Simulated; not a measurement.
# Ti3SnO8: the cell at several levels of theory

How does the equilibrium cell of Ti3SnO8, rutile host depend on the functional? It is relaxed with PBE, r2SCAN and PBEsol. This is a trial cell built on a prototype, not taken from a measured structure, and it needn't be the compound's ground state.

The runs shown are made with an electronic-structure code. PAW datasets, plane waves, zero pressure. The calculation is spin-unpolarised, and the structure need not be a phase that has been made.

## (1) The structure to begin with

This is the cell as the run starts from it, not yet at rest; its lengths are not the crystal's.

The symmetry is Cmmm (No. 65, orthorhombic); a = 7.028 Å, b = 7.028 Å, c = 6.691 Å in the conventional setting, 13.77 Å³ an atom. Sn has 6 O at 2.15–2.16 Å; Ti has 6 O at 2.15–2.16 Å; O has 1 Sn at 2.15 Å and 2 Ti at 2.16 Å; O has 2 Ti at 2.15–2.16 Å and 1 Sn at 2.16 Å.

As a file:

```cif
data_structure
_symmetry_space_group_name_H-M 'P 1'
_symmetry_Int_Tables_number 1
_cell_length_a 4.9695
_cell_length_b 4.9695
_cell_length_c 6.6906
_cell_angle_alpha 90.000
_cell_angle_beta 90.000
_cell_angle_gamma 90.000
_cell_volume 165.23
loop_
_atom_site_label
_atom_site_type_symbol
_atom_site_fract_x
_atom_site_fract_y
_atom_site_fract_z
_atom_site_occupancy
Sn1 Sn 0.50000 0.50000 0.00000 1
Ti1 Ti 0.00000 0.00000 0.75000 1
O1 O 0.19403 0.19403 0.00000 1
O2 O 0.80597 0.80597 0.00000 1
O3 O 0.69403 0.30597 0.75000 1
O4 O 0.30597 0.69403 0.75000 1
Ti2 Ti 0.50000 0.50000 0.50000 1
Ti3 Ti 0.00000 0.00000 0.25000 1
O5 O 0.19403 0.19403 0.50000 1
O6 O 0.80597 0.80597 0.50000 1
O7 O 0.69403 0.30597 0.25000 1
O8 O 0.30597 0.69403 0.25000 1
```

## (2) PBE: cell and atoms

input.yaml reads:

```yaml
crystal:
  lattice:
    - [3.51395912, -3.51395912, 0.0]
    - [3.51395912, 3.51395912, 0.0]
    - [0.0, 0.0, 6.69055293]
  atoms:
    - { symbol: Sn, position: [0.5, 0.5, 0.0] }
    - { symbol: Ti, position: [0.0, 0.0, 0.75] }
    - { symbol: O, position: [0.1940277, 0.1940277, 0.0] }
    - { symbol: O, position: [0.8059723, 0.8059723, 0.0] }
    - { symbol: O, position: [0.6940277, 0.3059723, 0.75] }
    - { symbol: O, position: [0.3059723, 0.6940277, 0.75] }
    - { symbol: Ti, position: [0.5, 0.5, 0.5] }
    - { symbol: Ti, position: [0.0, 0.0, 0.25] }
    - { symbol: O, position: [0.1940277, 0.1940277, 0.5] }
    - { symbol: O, position: [0.8059723, 0.8059723, 0.5] }
    - { symbol: O, position: [0.6940277, 0.3059723, 0.25] }
    - { symbol: O, position: [0.3059723, 0.6940277, 0.25] }
kpoints:
  mp_grid: { grid: [6, 6, 4] }
hamiltonian:
  xc: pbe
scf:
  occupations: { method: fermi_dirac, width: 0.02 }
relax:
  f_tol: 0.005
  cell: {}
output:
  write_density: true
  write_potential: true
  elf: true
  volumetric_format: npy
```

The program printed:

```text
Engine: dft, x86_64-unknown-linux-gnu
Pseudopotentials: kind: paw
Pseudopotential: Sn, paw, valence charge 14, recommended cutoff 420 eV (normal), Sn.paw
Pseudopotential: Ti, paw, valence charge 12, recommended cutoff 420 eV (normal), Ti.paw
Pseudopotential: O, paw, valence charge 6, recommended cutoff 420 eV (normal), O.paw
Functional definition: PBE
  parameter kappa = 0.804
  parameter beta = 0.06672455060314922
  exchange = pbe_x(kappa = kappa, mu = beta*pi^2/3)
  correlation = pbe_c(beta = beta)
Crystal: 12 atoms, lattice volume = 165.229 Å³
Basis set: ecut = 420 eV, 3219 PW (Γ), exchange–correlation on 72×72×90 points (8 copies of the dense FFT grid, shifted against one another)
Bands: 61, of which v1, the nominal top of the filled ones, is band 49 counted from 1 (48 counted from 0)
Symmetry: 8 space group operations
Space group: Cmmm (ITA 65), of the structure as read, at distance tolerance 5.5e-5 Å
k-points: 39 of 144
Non-local potential: Sn, projectors of the file, l = 0: 2, l = 1: 2, l = 2: 2, l = 3: 2
Non-local potential: Ti, projectors of the file, l = 0: 3, l = 1: 2, l = 2: 3, l = 3: 1
Non-local potential: O, projectors of the file, l = 0: 2, l = 1: 2, l = 2: 1
PAW form: soft (Blöchl's): semilocal exchange-correlation on the pseudo side does not see the compensation charge
PAW one-centre angular grid: Sn, 590 points (default); XC on 64 Gauss nodes
PAW one-centre angular grid: Ti, 590 points (default); XC on 64 Gauss nodes
PAW one-centre angular grid: O, 110 points (default); XC on 64 Gauss nodes
Initial density: superposition of atomic densities (neutral atoms: chi_scale 0, normalization atom), corrected by the library's trained network
Initial wavefunctions: pseudopotential atomic-orbital guess
Functional: x = pbe(κ = 0.804, μ = 0.2195149727645171), c = pbe(β = 0.06672455060314922)
SCF iter   1: F=—  HF=-18070.690889 eV  |F-HF|=—  |Δ(HF+E_count)|=         —  Δρ=4.75e-3  dr2=3.35e-2  ethr=1.77e-3  ⟨swp⟩=5.1  Hψ=9304  notcnv=0
preconditioner: auto → Resta (q_TF=auto, 2.501 Å⁻¹)  ε∞=7.0  [insulator: Δε(μ)=1.141 eV  Ē_g=10.106 eV  σ=0.020 eV  W_gap=1.00  n_scr=36 (ndim 8)  ℏωp=24.9 eV  f_vac=0.053  D(μ)=0.00/eV (n_scr^D=0)  ε∞_Penn≈7.0]
SCF iter   2: F=—  HF=-18070.690883 eV  |F-HF|=—  |Δ(HF+E_count)|=   5.37e-6  Δρ=4.08e-3  dr2=2.49e-2  ethr=3.42e-5  ⟨swp⟩=2.8  Hψ=4107  notcnv=0  defer=97
SCF iter   3: F=—  HF=-18070.688504 eV  |F-HF|=—  |Δ(HF+E_count)|=   2.38e-3  Δρ=1.59e-3  dr2=2.11e-3  ethr=2.54e-5  ⟨swp⟩=2.0  Hψ=3521  notcnv=0  defer=97
SCF iter   4: F=—  HF=-18070.689183 eV  |F-HF|=—  |Δ(HF+E_count)|=   6.79e-4  Δρ=4.65e-4  dr2=4.43e-4  ethr=2.15e-6  ⟨swp⟩=2.0  Hψ=3558  notcnv=0  defer=97
SCF iter   5: F=—  HF=-18070.688593 eV  |F-HF|=—  |Δ(HF+E_count)|=   5.90e-4  Δρ=1.81e-4  dr2=4.74e-5  ethr=4.52e-7  ⟨swp⟩=2.0  Hψ=2968  notcnv=0  defer=97
SCF iter   6: F=—  HF=-18070.688766 eV  |F-HF|=—  |Δ(HF+E_count)|=   1.73e-4  Δρ=6.81e-5  dr2=8.52e-6  ethr=4.84e-8  ⟨swp⟩=2.2  Hψ=3325  notcnv=0  defer=97
SCF iter   7: F=—  HF=-18070.688768 eV  |F-HF|=—  |Δ(HF+E_count)|=   2.63e-6  Δρ=4.35e-5  dr2=3.49e-6  ethr=8.69e-9  ⟨swp⟩=2.0  Hψ=3397  notcnv=0  defer=97
SCF iter   8: F=—  HF=-18070.688768 eV  |F-HF|=—  |Δ(HF+E_count)|=   6.41e-8  Δρ=1.55e-5  dr2=3.65e-7  ethr=3.56e-9  ⟨swp⟩=2.0  Hψ=3179  notcnv=0  defer=97
SCF iter   9: F=—  HF=-18070.688769 eV  |F-HF|=—  |Δ(HF+E_count)|=   2.63e-7  Δρ=8.48e-6  dr2=1.35e-7  ethr=1.02e-10  ⟨swp⟩=9.6  Hψ=16030  notcnv=0
SCF iter  10: F=-18070.688769 eV  HF=-18070.688769 eV  |F-HF|=1.32e-8  |Δ(HF+E_count)|=   4.08e-8  Δρ=3.55e-6  dr2=2.32e-8  ethr=1.02e-10  ⟨swp⟩=9.4  Hψ=15586  notcnv=0
SCF 1 converged in 10 iterations: F = -18070.688769 eV  dr2 = 2.32e-8
relax step   1: F+E_penalty+E_count = -18070.68876876 eV  Δ(F+E_penalty+E_count) = +0.000e0 eV  max|allowed force component| = 1.643e0 eV/Å  Δτ_max = 0.0000 Å  P = -28.536 GPa  Ω = 165.229 Å³  (10 SCF iters, dr2 threshold 1.00e-7 eV, accepted)
[... from here on, the SCF cycles and remarks between the steps are left out ...]
relax step   2: F+E_penalty+E_count = -18073.74756104 eV  Δ(F+E_penalty+E_count) = -3.059e0 eV  max|allowed force component| = 7.621e-1 eV/Å  Δτ_max = 0.0413 Å  P = -16.510 GPa  Ω = 147.076 Å³  energy of the carried Pulay correction = +7.601e-2 eV  (9 SCF iters, dr2 threshold 1.20e-6 eV, accepted)
relax step   3: F+E_penalty+E_count = -18074.66027272 eV  Δ(F+E_penalty+E_count) = -9.127e-1 eV  max|allowed force component| = 4.308e-1 eV/Å  Δτ_max = 0.0532 Å  P = +4.072 GPa  Ω = 131.877 Å³  energy of the carried Pulay correction = +1.468e-1 eV  (7 SCF iters, dr2 threshold 1.20e-6 eV, accepted)
relax step   4: F+E_penalty+E_count = -18074.67802132 eV  Δ(F+E_penalty+E_count) = -1.775e-2 eV  max|allowed force component| = 1.756e-1 eV/Å  Δτ_max = 0.0214 Å  P = -0.616 GPa  Ω = 134.456 Å³  energy of the carried Pulay correction = +1.343e-1 eV  (8 SCF iters, dr2 threshold 1.20e-6 eV, accepted)
relax step   5: F+E_penalty+E_count = -18074.68618805 eV  Δ(F+E_penalty+E_count) = -8.167e-3 eV  max|allowed force component| = 6.462e-2 eV/Å  Δτ_max = 0.0104 Å  P = -0.195 GPa  Ω = 134.213 Å³  energy of the carried Pulay correction = +1.355e-1 eV  (6 SCF iters, dr2 threshold 1.20e-6 eV, accepted)
relax step   6: F+E_penalty+E_count = -18074.68731599 eV  Δ(F+E_penalty+E_count) = -1.128e-3 eV  max|allowed force component| = 3.984e-2 eV/Å  Δτ_max = 0.0026 Å  P = +0.072 GPa  Ω = 134.071 Å³  energy of the carried Pulay correction = +1.362e-1 eV  (5 SCF iters, dr2 threshold 7.81e-7 eV, accepted)
relax step   7: F+E_penalty+E_count = -18074.68707591 eV  Δ(F+E_penalty+E_count) = +2.401e-4 eV  max|allowed force component| = 2.240e-2 eV/Å  Δτ_max = 0.0023 Å  P = -0.000 GPa  Ω = 134.133 Å³  energy of the carried Pulay correction = +1.359e-1 eV  (5 SCF iters, dr2 threshold 9.92e-8 eV, accepted)
relax step   8: F+E_penalty+E_count = -18074.68714827 eV  Δ(F+E_penalty+E_count) = -7.236e-5 eV  max|allowed force component| = 1.920e-3 eV/Å  Δτ_max = 0.0014 Å  P = +0.003 GPa  Ω = 134.131 Å³  energy of the carried Pulay correction = +1.359e-1 eV  (5 SCF iters, dr2 threshold 3.13e-8 eV, accepted)
relax step   9: F+E_penalty+E_count = -18074.63922562 eV  Δ(F+E_penalty+E_count) = +4.792e-2 eV  max|allowed force component| = 1.540e-3 eV/Å  Δτ_max = 0.0000 Å  P = -0.718 GPa  Ω = 134.131 Å³  stress off target by 7.36e-1 GPa  SCF on the basis re-selected at this cell (its energy is not comparable with the rows above)  (9 SCF iters)
relax step  10: F+E_penalty+E_count = -18074.64265842 eV  Δ(F+E_penalty+E_count) = -3.433e-3 eV  max|allowed force component| = 5.075e-3 eV/Å  Δτ_max = 0.0016 Å  P = +0.038 GPa  Ω = 133.623 Å³  energy of the carried Pulay correction = +2.359e-3 eV  (6 SCF iters, dr2 threshold 1.20e-6 eV, accepted)
relax step  11: F+E_penalty+E_count = -18074.64254652 eV  Δ(F+E_penalty+E_count) = +1.119e-4 eV  max|allowed force component| = 1.323e-3 eV/Å  Δτ_max = 0.0003 Å  P = -0.000 GPa  Ω = 133.649 Å³  energy of the carried Pulay correction = +2.242e-3 eV  (6 SCF iters, dr2 threshold 1.61e-9 eV, accepted)
relax step  12: F+E_penalty+E_count = -18074.64021030 eV  Δ(F+E_penalty+E_count) = +2.336e-3 eV  max|allowed force component| = 1.311e-3 eV/Å  Δτ_max = 0.0000 Å  P = -0.022 GPa  Ω = 133.649 Å³  stress off target by 2.76e-2 GPa  SCF on the basis re-selected at this cell (its energy is not comparable with the rows above)  (6 SCF iters)
basis re-selected at this cell: Δ(F+E_penalty+E_count) = +2.336e-3 eV, ΔP = -0.022 GPa vs the last step (what re-selecting the basis moved, of the pressure what is left beyond the Pulay correction that the steps carried, after the strain that the cell walked since its last selection, with what the two solves' SCF thresholds leave and, on support functions, any second-order correction that the steps lacked; it is no measure of the basis error at this ecutwfc). This SCF's stress stands 2.76e-2 GPa from its target on what of the cell is left free (relax.cell.stress_tol is 5.00e-2 GPa) and its largest allowed force component is 1.31e-3 eV/Å (relax.f_tol is 5.00e-3 eV/Å): within both
SCF converged after 6 iterations
Free energy (F): -18074.640210 eV
Harris-Foulkes:  -18074.640210 eV  (|F-HF|=7.28e-12)
Internal energy: -18074.640210 eV  (E = F + TS)
E sigma→0 (E₀):  -18074.640210 eV
Fermi energy:    9.668238 eV
--- Per-component energies (eV) ---
  E_band       = -687.694982
  E_kinetic    = 2404.230388
  E_local      = -6172.068880  (includes V_loc(G=0)·N_el)
  E_nonlocal   = 361.185349
  E_hartree    = 2545.498605
  E_xc         = -1264.686077
  E_vxc        = -1215.449146  (∫ρ·V_xc dr)
  E_paw        = -8546.067390  (= ΣΔE_a)
  E_vpaw       = -1156.609951  (= ΣTr[D̂ρ^β])
  E_aug_tail   = 0.020221  (compensation charges beyond the density's cutoff)
  E_ewald      = -7402.752426
  E_smearing   = -0.000000  (= −TS)
  E_closure    = 0.000000  (closes the sum)
  Σ components = -18074.640210   (vs F -18074.640210, Δ=0.00e0)
--- Forces (eV/Å), atoms counted from 1 ---
  atom   1  Sn     0.00000000     0.00000000     0.00000000
  atom   2  Ti     0.00000000     0.00000000     0.00007768
  atom   3  O      0.00104706     0.00000000     0.00000000
  atom   4  O     -0.00104706     0.00000000     0.00000000
  atom   5  O      0.00000000     0.00079463    -0.00041205
  atom   6  O      0.00000000    -0.00079463    -0.00041205
  atom   7  Ti    -0.00000000     0.00000000     0.00000000
  atom   8  Ti     0.00000000     0.00000000    -0.00007768
  atom   9  O      0.00131114     0.00000000     0.00000000
  atom  10  O     -0.00131114     0.00000000     0.00000000
  atom  11  O      0.00000000     0.00079463     0.00041205
  atom  12  O      0.00000000    -0.00079463     0.00041205
  max |Σ_I F_I| component: 5.42e-19 eV/Å
--- Stress (GPa, compression-positive) ---
       -0.027565       0.000000       0.000000
        0.000000      -0.019618       0.000000
        0.000000       0.000000      -0.017708
  P = ⅓ Tr σ = -0.0216 GPa (-0.216 kbar)
--- Band table (eV; the first three rows and the last of 39) ---
  k-point 0: bands = ["-48.1383", "-48.1290", "-48.1029", "-24.6084", "-24.4838", "-24.4044", "-24.3978", "-24.3038", "-24.2941", "-24.2897", "-24.2742", "-24.2450", "-11.9572", "-11.9406", "-11.4646", "-11.3929", "-11.3928", "-9.5366", "-8.2667", "-8.0837", "-7.9780", "-7.7812", "-7.5387", "-7.4727", "-7.2638", "1.5820", "3.8878", "4.1168", "4.4386", "4.5427", "4.6053", "5.0292", "5.1009", "5.2055", "5.4751", "5.4807", "5.8401", "6.1349", "6.1744", "6.4630", "6.5407", "6.9499", "7.0329", "7.3680", "7.4471", "7.8668", "8.2485", "8.2664", "8.8216", "10.5161", "11.1624", "11.2681", "11.4694", "11.6806", "11.7109", "11.8237", "12.3523", "12.8072", "12.8371", "13.7224", "13.7761"]
[... 3 lines left out ...]
--- Relaxed structure (10 steps of the walk, 10 accepted, 2 SCFs on fresh bases) ---
  F+E_penalty+E_count = -18074.64021030 eV   max|allowed force component| = 1.311e-3 eV/Å   (the final SCF, on the basis selected at the relaxed cell)
  cell:  # Å, volume = 133.6488 Å³
    - [3.316858856698397, -3.3169257243385326, 0.0]
    - [3.316858856698397, 3.3169257243385326, 0.0]
    - [0.0, 0.0, 6.073964356526043]
  atoms:
    - { symbol: Sn, position: [0.5, 0.5, 7.562319872814588e-20] }
    - { symbol: Ti, position: [1.696978179037628e-19, 8.742008801102921e-20, 0.7444006739276245] }
    - { symbol: O, position: [0.1867774369519735, 0.1867774369519735, 7.562319872814588e-20] }
    - { symbol: O, position: [0.8132225630480265, 0.8132225630480265, 7.562319872814588e-20] }
    - { symbol: O, position: [0.6997436373685278, 0.30025636263147215, 0.7367770472923084] }
    - { symbol: O, position: [0.30025636263147215, 0.6997436373685278, 0.7367770472923084] }
    - { symbol: Ti, position: [0.5, 0.5, 0.5] }
    - { symbol: Ti, position: [1.6969781790376288e-19, 8.742008801102928e-20, 0.25559932607237534] }
    - { symbol: O, position: [0.19362574693964074, 0.19362574693964074, 0.5] }
    - { symbol: O, position: [0.8063742530603594, 0.8063742530603594, 0.5] }
    - { symbol: O, position: [0.6997436373685278, 0.30025636263147215, 0.26322295270769164] }
    - { symbol: O, position: [0.30025636263147215, 0.6997436373685278, 0.26322295270769164] }
```

Run time: 31 s. Hardware: 1 × NVIDIA H100 80GB HBM3 with 2 threads of AMD EPYC 7R13 (Zen 3), shared host; peak host memory 1.1 GiB.

Ionic steps:

```tsv
step	energy change (meV/atom)	largest force (eV/Å)	pressure (GPa)	volume (Å³/atom)
1	0.0	1.6426	-28.54	13.769
2	-254.9	0.7621	-16.51	12.256
3	-331.0	0.4308	4.07	10.990
4	-332.4	0.1756	-0.62	11.205
5	-333.1	0.0646	-0.20	11.184
6	-333.2	0.0398	0.07	11.173
7	-333.2	0.0224	0.00	11.178
8	-333.2	0.0019	0.00	11.178
9	-329.2	0.0015	-0.72	11.178
10	-329.5	0.0051	0.04	11.135
11	-329.5	0.0013	0.00	11.137
12	-329.3	0.0013	-0.02	11.137
```

Steps 9, 12 solve the same cell on a plane-wave basis chosen anew, so the energy can jump there without a move.

The table lists every geometry solved, with passes on a fresh basis, whose energies don't compare exactly with the rows above.

```
                       before   after    change
                a (Å)   7.028   6.634   -5.61 %
                b (Å)   7.028   6.634   -5.61 %
                c (Å)   6.691   6.074   -9.22 %
     volume (Å³/atom)  13.769  11.137  -19.11 %
shortest distance (Å)   2.150   1.956   -9.06 %
          space group    Cmmm    Cmmm      same
```

The maps below are laid out on this run's own conventional cell (a, b, c = 6.634, 6.634, 6.074 Å).

Density in a lattice plane of the grid's cell (edges 6.63 and 6.07 Å, at 0.000 of the third edge), which holds Sn and Ti and O.

Values in e/Å³, 10 rows by 12 columns:
```
 0.49  0.70  1.90  1.05  0.32  1.09  3.36  1.09  0.32  1.05  1.90  0.70
 7.91  2.79  0.25  0.12  0.08  0.18  0.29  0.18  0.08  0.12  0.25  2.79
 8.73  3.22  0.26  0.12  0.08  0.14  0.23  0.14  0.08  0.12  0.26  3.22
 0.71  0.71  1.82  1.16  0.28  0.90  3.40  0.90  0.28  1.16  1.82  0.71
 0.24  1.15  6.82  4.77  0.69  4.42 10.03  4.42  0.69  4.77  6.82  1.15
 0.71  0.71  1.82  1.16  0.28  0.90  3.40  0.90  0.28  1.16  1.82  0.71
 8.73  3.22  0.26  0.12  0.08  0.14  0.23  0.14  0.08  0.12  0.26  3.22
 7.91  2.79  0.25  0.12  0.08  0.18  0.29  0.18  0.08  0.12  0.25  2.79
 0.49  0.70  1.90  1.05  0.32  1.09  3.36  1.09  0.32  1.05  1.90  0.70
 0.24  1.35  7.11  4.09  0.71  4.37 17.03  4.37  0.71  4.09  7.11  1.35
```
Columns run along the first of these edges and rows up along the second, over one cell in 12 and 10 even steps from the bottom left corner. Atoms in the plane (fractional): Sn at (0.50, 0.00), Ti at (0.00, 0.74), O at (0.19, 0.00), O at (0.81, 0.00), Ti at (0.50, 0.50), Ti at (0.00, 0.26), O at (0.19, 0.50), O at (0.81, 0.50).

ELF in the same plane.

Ten even steps from ' ' (0.00) to '@' (0.82):
```
  --%%@@%%%%@@%%==::..      ..::==%%@@%%%%@@%%--
::::--##@@@@%%**::..::::..::::..::**%%@@@@##--::
####==::==**==::........::........::==**==::==##
..++##--            ..........            --##++
  ==##--                ..                --##==
**##++::==**++::                  ::++**==::++##
------**@@@@@@##::  ::++++++::  ::##@@@@@@**----
  ::##@@%%%%@@@@==::##**==**##::==@@@@%%%%@@##::
..==@@%%==--%%@@====##--  --##====@@%%--==%%@@==
  ::##@@%%%%@@@@==::##**==**##::==@@@@%%%%@@##::
------**@@@@@@##::  ::++++++::  ::##@@@@@@**----
**##++::==**++::                  ::++**==::++##
  ==##--                ..                --##==
..++##--            ..........            --##++
####==::==**==::........::........::==**==::==##
::::--##@@@@%%**::..::::..::::..::**%%@@@@##--::
  --%%@@%%%%@@%%==::..      ..::==%%@@%%%%@@%%--
..==@@%%==--%%@@==::          ::==@@%%--==%%@@==
```
Columns run along the first of these edges and rows up along the second, over one cell in 24 and 18 even steps from the bottom left corner. Atoms in the plane (fractional): Sn at (0.50, 0.00), Ti at (0.00, 0.74), O at (0.19, 0.00), O at (0.81, 0.00), Ti at (0.50, 0.50), Ti at (0.00, 0.26), O at (0.19, 0.50), O at (0.81, 0.50).

Both are smooth fields of the valence electrons: close to the nuclei they are not physical.

The highest ELF values outside the cores: 0.84 in the shell around O, 0.6 Å from O.

(Continued in part 2 of 3.)
